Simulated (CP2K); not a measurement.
# SnS (SMILES [S][Sn]) at PM3, part 2 of 2

CP2K 2026.2. Earlier steps stand in the parts before.

## (3) The triplet

molecule.xyz reads:

```xyz
2

S      0.000000     0.000000     0.000000
Sn     0.000000     0.000000     2.209026
```

mol.inp reads:

```
&FORCE_EVAL
   METHOD QUICKSTEP
   &DFT
      MULTIPLICITY 3
      SPIN_POLARIZED T
      &QS
         METHOD PM3
         EPS_DEFAULT 1.0E-10
         &SE
            &COULOMB
               CUTOFF [angstrom] 50
               RC_RANGE [angstrom] 0
            &END COULOMB
            &EXCHANGE
               CUTOFF [angstrom] 50
               RC_RANGE [angstrom] 0
            &END EXCHANGE
         &END SE
      &END QS
      &POISSON
         PERIODIC NONE
         POISSON_SOLVER ANALYTIC
      &END POISSON
      &SCF
         SCF_GUESS ATOMIC
         EPS_SCF 1.0E-06
         MAX_SCF 150
         ADDED_MOS 4
         &DIAGONALIZATION
            ALGORITHM STANDARD
         &END DIAGONALIZATION
         &MIXING
            METHOD DIRECT_P_MIXING
            ALPHA 0.4
         &END MIXING
      &END SCF
      &PRINT
         &MOMENTS
            PERIODIC F
            REFERENCE COM
            MAX_MOMENT 1
         &END MOMENTS
         &MO ON
            ENERGIES T
            OCCUPATION_NUMBERS T
            NDIGITS 6
            &EACH
               QS_SCF 0
            &END EACH
            ADD_LAST NUMERIC
         &END MO
         &HIRSHFELD OFF
         &END HIRSHFELD
      &END PRINT
   &END DFT
   &SUBSYS
      &CELL
         ABC 10 10 12.2
         PERIODIC NONE
      &END CELL
      &TOPOLOGY
         COORD_FILE_NAME molecule.xyz
         COORD_FILE_FORMAT XYZ
         &CENTER_COORDINATES
         &END CENTER_COORDINATES
      &END TOPOLOGY
   &END SUBSYS
   &PRINT
      &FORCES ON
      &END FORCES
   &END PRINT
&END FORCE_EVAL

&GLOBAL
   PROJECT_NAME mol
   RUN_TYPE ENERGY_FORCE
   PRINT_LEVEL MEDIUM
&END GLOBAL
```

Run with:

```console
$ OMP_NUM_THREADS=1 cp2k.psmp -i mol.inp -o mol.out
```

The log of the run:

```text
CP2K| version string:                                       CP2K version 2026.2
 CP2K| Input file name                                                   mol.inp

 GLOBAL| Basis set file name                                           BASIS_SET
 GLOBAL| Potential file name                                           POTENTIAL
 GLOBAL| Coordinate file name                                       molecule.xyz
 GLOBAL| Method name                                                        CP2K
 GLOBAL| Project name                                                        mol
 GLOBAL| Run type                                                   ENERGY_FORCE
 GLOBAL| FFT library                                                       FFTW3
 GLOBAL| Diagonalization library                                       ScaLAPACK
 GLOBAL| Global print level                                               MEDIUM
 GLOBAL| Total number of message passing processes                             1
 GLOBAL| Number of threads for this process                                    1
 GLOBAL| CPU model name                                                  UNKNOWN

 CELL| Volume [angstrom^3]:                                          1220.000000
 CELL| Vector a [angstrom]:      10.000     0.000     0.000   |a| =    10.000000
 CELL| Vector b [angstrom]:       0.000    10.000     0.000   |b| =    10.000000
 CELL| Vector c [angstrom]:       0.000     0.000    12.200   |c| =    12.200000
 CELL| Angle (b,c), alpha [degree]:                                    90.000000
 CELL| Angle (a,c), beta  [degree]:                                    90.000000
 CELL| Angle (a,b), gamma [degree]:                                    90.000000
 CELL| Numerically orthorhombic:                                             YES
 CELL| Periodicity                                                          NONE

 GENERATE|  Preliminary Number of Bonds generated:                             0
 GENERATE|  Achieved consistency in connectivity generation.

                                   2008 - 2015

 SEMIEMPIRICAL|                             Coulomb Integral cutoff/taper values
 SEMIEMPIRICAL| Cutoff [a.u.]                                             94.486
 SEMIEMPIRICAL| Taper  [a.u.]                                             94.486
 SEMIEMPIRICAL| Range  [a.u.]                                              0.000

 SEMIEMPIRICAL|                            Exchange Integral cutoff/taper values
 SEMIEMPIRICAL| Cutoff [a.u.]                                             94.486
 SEMIEMPIRICAL| Taper  [a.u.]                                             94.486
 SEMIEMPIRICAL| Range  [a.u.]                                              0.000

 *** WARNING in qs_environment.F:2210 :: More added MOs requested than     ***
 *** available. The full set of unoccupied MOs will be used. Use           ***
 *** 'ADDED_MOS -1' to always use all available MOs and to get rid of this ***
 *** warning.                                                              ***

 ATOMIC KIND INFORMATION

  1. Atomic kind: S                                     Number of atoms:       1

     Orbital Basis Set                                             Sulfur_STO-6G

       Number of orbital shell sets:                                           2
       Number of orbital shells:                                               2
       Number of primitive Cartesian functions:                               12
       Number of Cartesian basis functions:                                    4
       Number of spherical basis functions:                                    4
       Norm type:                                                              2

     AE Potential information for                                         Sulfur
       Gaussian exponent of the core charge distribution:               1.922338
       Electronic configuration (s p d ...):                       2   4   0   0

  2. Atomic kind: Sn                                    Number of atoms:       1

     Orbital Basis Set                                                Tin_STO-6G

       Number of orbital shell sets:                                           2
       Number of orbital shells:                                               2
       Number of primitive Cartesian functions:                               12
       Number of Cartesian basis functions:                                    4
       Number of spherical basis functions:                                    4
       Norm type:                                                              2

     AE Potential information for                                            Tin
       Gaussian exponent of the core charge distribution:               1.005986
       Electronic configuration (s p d ...):                       2   2   0   0

 MOLECULE KIND INFORMATION

 All atoms are their own molecule, skipping detailed information

 TOTAL NUMBERS AND MAXIMUM NUMBERS

  Total number of            - Atomic kinds:                                   2
                             - Atoms:                                          2
                             - Shell sets:                                     4
                             - Shells:                                         4
                             - Primitive Cartesian functions:                 24
                             - Cartesian basis functions:                      8
                             - Spherical basis functions:                      8

  Maximum angular momentum of the orbital basis functions:                     1

 MODULE QUICKSTEP: ATOMIC COORDINATES IN ANGSTROM

   Atom Kind Element         X             Y             Z       Z(eff)     Mass
      1    1 S    16      5.000000      5.000000      4.995487   6.0000  32.0650
      2    2 Sn   50      5.000000      5.000000      7.204513   4.0000 118.7100

 SCF PARAMETERS         Density guess:                                    ATOMIC
                        --------------------------------------------------------
                        max_scf:                                             150
                        max_scf_history:                                       0
                        max_diis:                                              4
                        --------------------------------------------------------
                        eps_scf:                                        1.00E-06
                        eps_scf_history:                                0.00E+00
                        eps_diis:                                       1.00E-01
                        eps_eigval:                                     1.00E-05
                        --------------------------------------------------------
                        level_shift [a.u.]:                             0.000000
                        added MOs                                         2    4
                        --------------------------------------------------------
                        Mixing method:                           DIRECT_P_MIXING
                        --------------------------------------------------------
                        No outer SCF

 PW_GRID| Information for grid number                                          1
 PW_GRID| Cutoff [a.u.]                                                      1.0
 PW_GRID| spherical cutoff:                                                   NO
 PW_GRID|   Bounds   1             -4       4                Points:           9
 PW_GRID|   Bounds   2             -4       4                Points:           9
 PW_GRID|   Bounds   3             -6       5                Points:          12
 PW_GRID| Volume element (a.u.^3)   8.470         Volume (a.u.^3)      8232.9682
 PW_GRID| Grid span                                                    FULLSPACE

 POISSON| Solver                                                        ANALYTIC
 POISSON| Periodicity                                                       NONE

 Extrapolation method: initial_guess

 Spin 1

 Number of electrons:                                                          6
 Number of occupied orbitals:                                                  6
 Number of molecular orbitals:                                                 8

 Spin 2

 Number of electrons:                                                          4
 Number of occupied orbitals:                                                  4
 Number of molecular orbitals:                                                 8

 Number of orbital functions:                                                  8
 Number of independent orbital functions:                                      8

 SCF WAVEFUNCTION OPTIMIZATION

  Step     Update method      Time    Convergence         Total energy    Change
  ------------------------------------------------------------------------------
     1 P_Mix/Diag. 0.40E+00    0.0     0.50000000        -8.7452096171 -8.75E+00
     2 P_Mix/Diag. 0.40E+00    0.0     0.30000000        -9.0503967072 -3.05E-01
     3 P_Mix/Diag. 0.40E+00    0.0     0.18000000        -9.2929266258 -2.43E-01
     4 P_Mix/Diag. 0.40E+00    0.0     0.10800000        -9.4602302251 -1.67E-01
     5 P_Mix/Diag. 0.40E+00    0.0     0.06578762        -9.5686746211 -1.08E-01
     6 DIIS/Diag.  0.28E-02    0.0     0.10409643        -9.6367834433 -6.81E-02
     7 P_Mix/Diag. 0.40E+00    0.0     0.00932992        -9.7447408527 -1.08E-01
     8 DIIS/Diag.  0.70E-03    0.0     0.00829939        -9.7447872320 -4.64E-05
     9 DIIS/Diag.  0.16E-02    0.0     0.00744476        -9.7449318296 -1.45E-04
    10 DIIS/Diag.  0.16E-02    0.0     0.00781714        -9.7448552030  7.66E-05
    11 DIIS/Diag.  0.18E-02    0.0     0.00186228        -9.7449030839 -4.79E-05
    12 DIIS/Diag.  0.18E-02    0.0     0.02429337        -9.7448913962  1.17E-05
    13 DIIS/Diag.  0.19E-02    0.0     0.01329174        -9.7451595793 -2.68E-04
    14 DIIS/Diag.  0.19E-02    0.0     0.09290146        -9.7452583262 -9.87E-05
    15 DIIS/Diag.  0.14E-02    0.0     0.08684678        -9.7458307539 -5.72E-04
    16 DIIS/Diag.  0.59E-03    0.0     0.01070257        -9.7461531349 -3.22E-04
    17 DIIS/Diag.  0.87E-03    0.0     0.08156709        -9.7461347196  1.84E-05
    18 DIIS/Diag.  0.11E-02    0.0     0.05726325        -9.7461227578  1.20E-05
    19 DIIS/Diag.  0.41E-03    0.0     0.01676044        -9.7461786973 -5.59E-05
    20 DIIS/Diag.  0.93E-04    0.0     0.00191397        -9.7461892265 -1.05E-05
    21 DIIS/Diag.  0.40E-04    0.0     0.00115814        -9.7461893811 -1.55E-07
    22 DIIS/Diag.  0.16E-04    0.0     0.00079075        -9.7461894177 -3.66E-08
    23 DIIS/Diag.  0.62E-05    0.0     0.00008564        -9.7461894340 -1.63E-08
    24 DIIS/Diag.  0.38E-05    0.0     0.00004226        -9.7461894348 -8.22E-10
    25 DIIS/Diag.  0.96E-06    0.0     0.00000457        -9.7461894350 -2.08E-10
    26 DIIS/Diag.  0.61E-06    0.0     0.00001947        -9.7461894350 -1.04E-11
    27 DIIS/Diag.  0.19E-06    0.0     0.00000122        -9.7461894350 -1.23E-11
    28 DIIS/Diag.  0.10E-06    0.0     0.00000055        -9.7461894350 -2.68E-13

  *** SCF run converged in    28 steps ***

  Core-core repulsion energy [eV]:                            132.22093180134144
  Core Hamiltonian energy [eV]:                              -401.72432149574263
  Two-electron integral energy [eV]:                            8.59217567873243
  Electronic energy [eV]:                                    -397.42823365637645

  Total energy [eV]:                                         -265.20730185503498

  Atomic reference energy [eV]:                               268.35178287138791
  Heat of formation [kcal/mol]:                                72.51346062933288

 MO| ALPHA EIGENVALUES AND OCCUPATION NUMBERS
 MO|
 MO|  Index      Eigenvalue [a.u.]        Eigenvalue [eV]             Occupation
 MO|      1              -0.883591             -24.043747               1.000000
 MO|      2              -0.560811             -15.260439               1.000000
 MO|      3              -0.422307             -11.491546               1.000000
 MO|      4              -0.417619             -11.363986               1.000000
 MO|      5              -0.394431             -10.733023               1.000000
 MO|      6              -0.315003              -8.571661               1.000000
 MO|      7              -0.113022              -3.075476               0.000000
 MO|      8              -0.081979              -2.230772               0.000000
 MO| Sum:                                                               6.000000
 MO| E(Fermi):           -0.315003 a.u.         -8.571661 eV
 MO| Band gap:            0.201981 a.u.          5.496184 eV

 MO| BETA EIGENVALUES AND OCCUPATION NUMBERS
 MO|
 MO|  Index      Eigenvalue [a.u.]        Eigenvalue [eV]             Occupation
 MO|      1              -0.908307             -24.716283               1.000000
 MO|      2              -0.476840             -12.975475               1.000000
 MO|      3              -0.428985             -11.673287               1.000000
 MO|      4              -0.384879             -10.473082               1.000000
 MO|      5              -0.126664              -3.446712               0.000000
 MO|      6              -0.105155              -2.861408               0.000000
 MO|      7              -0.088480              -2.407656               0.000000
 MO|      8              -0.062462              -1.699674               0.000000
 MO| Sum:                                                               4.000000
 MO| E(Fermi):           -0.384879 a.u.        -10.473082 eV
 MO| Band gap:            0.258214 a.u.          7.026371 eV

 POPULATION ANALYSIS

 # Atom  Element  Kind  Atomic population (alpha,beta)   Net charge  Spin moment
      1     S        1           2.937063     3.137410    -0.074473    -0.200347
      2     Sn       2           3.062937     0.862590     0.074473     2.200347
 # Total charge and spin         6.000000     4.000000    -0.000000

 SE_DIPOLE| Dipole type                                             non-periodic
 SE_DIPOLE| Moment [a.u.]          -0.00000000       0.00000000      -0.76101142
 SE_DIPOLE| Moment [Debye]         -0.00000000       0.00000000      -1.93429791
 SE_DIPOLE| Derivative [a.u.]       0.00000000       0.00000000       0.00000000

 ENERGY| Total FORCE_EVAL ( QS ) energy [hartree]             -9.746189435019863

 FORCES| Atomic forces [hartree/bohr]
 FORCES|   Atom     x               y               z               |f|
 FORCES|      1 -7.63961591E-18 -5.54673122E-18  1.91016215E-02   1.91016215E-02
 FORCES|      2  7.63961591E-18  5.54673122E-18 -1.91016215E-02   1.91016215E-02
 FORCES| Sum     0.00000000E+00  0.00000000E+00  0.00000000E+00
 FORCES| Total atomic force                                       0.00000000E+00

 MEMORY| Estimated peak process memory [MiB]                                 138

 -------------------------------------------------------------------------------
 ----                             MULTIGRID INFO                            ----
 -------------------------------------------------------------------------------
 total grid count     :           600              cutoff [a.u.]            1.00

 -------------------------------------------------------------------------------
 -                                                                             -
 -                                T I M I N G                                  -
 -                                                                             -
 -------------------------------------------------------------------------------
 SUBROUTINE                       CALLS  ASD         SELF TIME        TOTAL TIME
                                MAXIMUM       AVERAGE  MAXIMUM  AVERAGE  MAXIMUM
 CP2K                                 1  1.0    0.003    0.003    0.067    0.067
 qs_forces                            1  2.0    0.000    0.000    0.059    0.059
 qs_energies                          1  3.0    0.000    0.000    0.058    0.058
 scf_env_do_scf                       1  4.0    0.000    0.000    0.057    0.057
 scf_env_do_scf_inner_loop           28  5.0    0.002    0.002    0.057    0.057
 qs_scf_new_mos                      28  6.0    0.000    0.000    0.042    0.042
 calculate_dm_sparse                 56  7.0    0.000    0.000    0.029    0.029
 cp_dbcsr_plus_fm_fm_t               56  8.0    0.000    0.000    0.029    0.029
 dbcsr_multiply_generic              56  9.0    0.001    0.001    0.022    0.022
 make_m2s                           112 10.0    0.001    0.001    0.011    0.011
 qs_ks_update_qs_env                 28  6.0    0.000    0.000    0.010    0.010
 rebuild_ks_matrix                   29  6.9    0.000    0.000    0.010    0.010
 build_se_fock_matrix                29  7.9    0.000    0.000    0.010    0.010
 build_fock_matrix_coulomb           29  8.9    0.001    0.001    0.009    0.009
 dbcsr_finalize                    1003 11.1    0.002    0.002    0.008    0.008
 -------------------------------------------------------------------------------

 -------------------------------------------------------------------------------
```

It took 0.31 s on 1 thread of Arm Neoverse V1, shared host.

## (4) Summary of results

What follows sums up all 2 parts.

At PM3:

| quantity | value |
| --- | --- |
| singlet: total energy | -9.80049 Eh |
| singlet: dipole moment | 3.11 D |
| singlet: HOMO energy | -9.74 eV |
| singlet: LUMO energy | -2.21 eV |
| singlet: HOMO–LUMO gap | 7.54 eV |
| singlet: heat of formation at this unrelaxed shape | 38.4 kcal/mol |
| singlet: largest force on an atom | 0.827 eV/Å |
| triplet: total energy | -9.74619 Eh |
| triplet: dipole moment | 1.93 D |
| triplet: HOMO energy (highest over α and β) | -8.57 eV |
| triplet: LUMO energy (lowest over α and β) | -3.45 eV |
| triplet: heat of formation at this unrelaxed shape | 72.5 kcal/mol |
| triplet: largest force on an atom | 0.982 eV/Å |
| vertical energy of the triplet above the singlet | 1.477 eV |

In words: At this shape the triplet lies 1.48 eV (143 kJ/mol) above the singlet. The largest force (singlet) is 0.83 eV/Å: the shape isn't a stationary point for this species at this level.
